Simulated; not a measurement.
**Ni: stackings**

The question, for Ni: how other stackings of the layers compare in energy and gap. The parent is relaxed first.

Computed with an electronic-structure code (DFT PBEsol, scalar-relativistic, plane waves, PAW, unless a step's input says otherwise).

2 further runs of the same task are left out: 1 that didn't finish, 1 set aside as unsound or not needed.

## (1) The system as given

The structure is hexagonal, space group P6_3/mmc (No. 194). Conventional cell: a = 2.492 Å, b = 2.492 Å, c = 4.069 Å, α = 90.00°, β = 90.00°, γ = 120.00°. Around Ni (site symmetry -6m2) lie 12 Ni at 2.49 Å.

Coordinates:

```cif
data_structure
_symmetry_space_group_name_H-M 'P 1'
_symmetry_Int_Tables_number 1
_cell_length_a 2.4918
_cell_length_b 2.4918
_cell_length_c 4.0690
_cell_angle_alpha 90.000
_cell_angle_beta 90.000
_cell_angle_gamma 120.000
_cell_volume 21.88
loop_
_atom_site_label
_atom_site_type_symbol
_atom_site_fract_x
_atom_site_fract_y
_atom_site_fract_z
_atom_site_occupancy
Ni1 Ni 0.00000 0.00000 0.00000 1
Ni2 Ni 0.33333 0.66667 0.50000 1
```

The cell was made up by rule, so the compound may not exist in this form.

## (2) A first look at the start

input.yaml reads:

```yaml
crystal:
  lattice:
    - [2.491752, 0.0, 0.0]
    - [-1.245876, 2.157921, 0.0]
    - [0.0, 0.0, 4.069015]
  atoms:
    - { symbol: Ni, position: [0.0, 0.0, 0.0], spin: 2.0 }
    - { symbol: Ni, position: [0.33333333, 0.66666667, 0.5], spin: 2.0 }
basis:
  ecutwfc: 420
kpoints:
  mp_grid: { grid: [12, 12, 4] }
hamiltonian:
  xc: pbesol
scf:
  occupations: { method: gaussian, width: 0.1 }
  lower_state_search: "off"
output:
  forces: true
  stress: true
  eigenvalues: true
  populations: true
magnetization:
  spin_polarized: true
```

The run is started by

```sh
$ dft run input.yaml --threads 2 --pin off --max-ram 5120MiB --backend cpu --events-out ev --progress --plain --runs-dir out
```

Standard output, shortened:

```text
Warning: RAYON_NUM_THREADS=2 ignored (pool sized by the plan → 2); use --threads N
[...]
Pseudopotentials: kind: paw
Pseudopotential: Ni, paw, valence charge 18, recommended cutoff 420 eV (normal), Ni.paw
Functional definition: PBEsol
[...]
Crystal: 2 atoms, lattice volume = 21.879 Å³
Basis set: ecut = 420 eV, 403 PW (Γ), exchange–correlation on 36×36×60 points (8 copies of the dense FFT grid, shifted against one another)
Bands: 24, of which v1, the nominal top of the filled ones, is band 18 counted from 1 (17 counted from 0)
Symmetry: 24 space group operations
Space group: P63/mmc (ITA 194), of the structure as read, at distance tolerance 2.8e-5 Å
[...]
Free energy (F): -11609.877803 eV
[...]
E sigma→0 (E₀):  -11609.868497 eV
Entropy (-TS):   -0.018613 eV (-9.306 meV/atom)
Fermi energy:    17.925720 eV
[...]
--- Forces (eV/Å), atoms counted from 1 ---
  atom   1  Ni    -0.00000000     0.00000000     0.00000000
  atom   2  Ni     0.00000000    -0.00000000     0.00000000
[...]
--- Stress (GPa, compression-positive) ---
       -9.890472       0.000000       0.000000
        0.000000      -9.890472       0.000000
        0.000000       0.000000      -9.511408
  P = ⅓ Tr σ = -9.7641 GPa (-97.641 kbar)
--- Band table (eV; the first three rows and the last of 114) ---
[... band rows left out ...]
[...]
--- Löwdin populations: 2 sites ---
  site symbol       q [e]    m [muB]
     0     Ni     17.7780     0.7415
     1     Ni     17.7780     0.7415
  spilling = 0.012334 (of n_electrons = 36.000000)
```

Run time: 5.7 s. Hardware: 2 threads of AMD EPYC (Zen 3), shared host; peak memory 0.34 GiB.

Site by site:

| atom | moment in the atom's sphere (μB) | Löwdin electrons |
| --- | --- | --- |
| Ni1 | 0.75 | 17.78 |
| Ni2 | 0.75 | 17.78 |

The Löwdin counts miss 0.44 of the 36 electrons, which the atomic orbitals do not span, so they are no charges.

From the probe: pressure -9.8 GPa, largest force 0.00 eV/Å, gap on this mesh none (metal). Stress or forces are large, so a loose relaxation on a coarse mesh comes first.

[end of part 1 of 4]
